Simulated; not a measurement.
Run this with the Python package of the program (0.2.0) and show what comes out.

Input file `ch7bssi.xyz`:
```text
11

B    -0.54850    1.77160   -0.27600
Si    0.05190    0.00490   -0.54230
C     0.66450   -0.65740    1.06600
S    -1.47280   -1.22520   -1.24520
H    -1.04710    2.40620   -1.21860
H    -0.54670    2.33350    0.77900
H     1.16830    0.01530   -1.52870
H    -0.08350   -0.64840    1.82110
H     1.07440   -1.67600    0.97350
H     1.52720   -0.01450    1.46640
H    -0.72230   -2.36720   -1.27450
```

`methods_ch7bssi.py`:
```python
# -*- coding: utf-8 -*-
'''One geometry of CH7BSSi, method by method.'''

import dft

BASIS = 'cc-pVDZ'


def main():
    molecule = dft.Crystal.molecule_from_extxyz('ch7bssi.xyz')

    model = molecule.calculation().basis(gaussian=BASIS)

    methods = ['mp2', 'ccsd', 'ccsd_t']
    batch = dft.Session.batch([model.correlation(m).input() for m in methods])
    reports = sorted(batch.plan().execute().molecular_reports, key=lambda each: each['member'])
    print(f'Hartree-Fock reference {reports[0]["reference_energy_ev"] / 27.211386246:.6f} Ha')
    best = reports[-1]['free_energy_ev'] - reports[-1]['reference_energy_ev']
    for method, each in zip(methods, reports):
        gained = each['free_energy_ev'] - each['reference_energy_ev']
        print(f'{method:8s} total {each["free_energy_ev"] / 27.211386246:.6f} Ha  correlation {gained:9.4f} eV  ({100 * gained / best:.1f} % of the last)')


if __name__ == '__main__':
    main()
```

```console
$ python methods_ch7bssi.py
Hartree-Fock reference -753.079903 Ha
mp2      total -753.541337 Ha  correlation  -12.5562 eV  (85.1 % of the last)
ccsd     total -753.607737 Ha  correlation  -14.3631 eV  (97.4 % of the last)
ccsd_t   total -753.622046 Ha  correlation  -14.7524 eV  (100.0 % of the last)
```

Caveats:
- Total energies depend on the basis set; only differences at equal settings carry meaning.
- The geometry is a force-field or estimated start, not a minimum of this method, and the basis set is short of its limit. A lower total doesn't mark the better method: functionals have no common bound, and MP2 and coupled cluster aren't variational.
- Inner cores stay frozen, so this is valence correlation.
- For Al to Cl the sets with a tight d function, cc-pV(X+d)Z, are usual.

A run of the calculation behind this (11 atoms in its input) needed 18 s of wall time on one thread of Arm Neoverse V1. The host was shared, and the program was a development build.
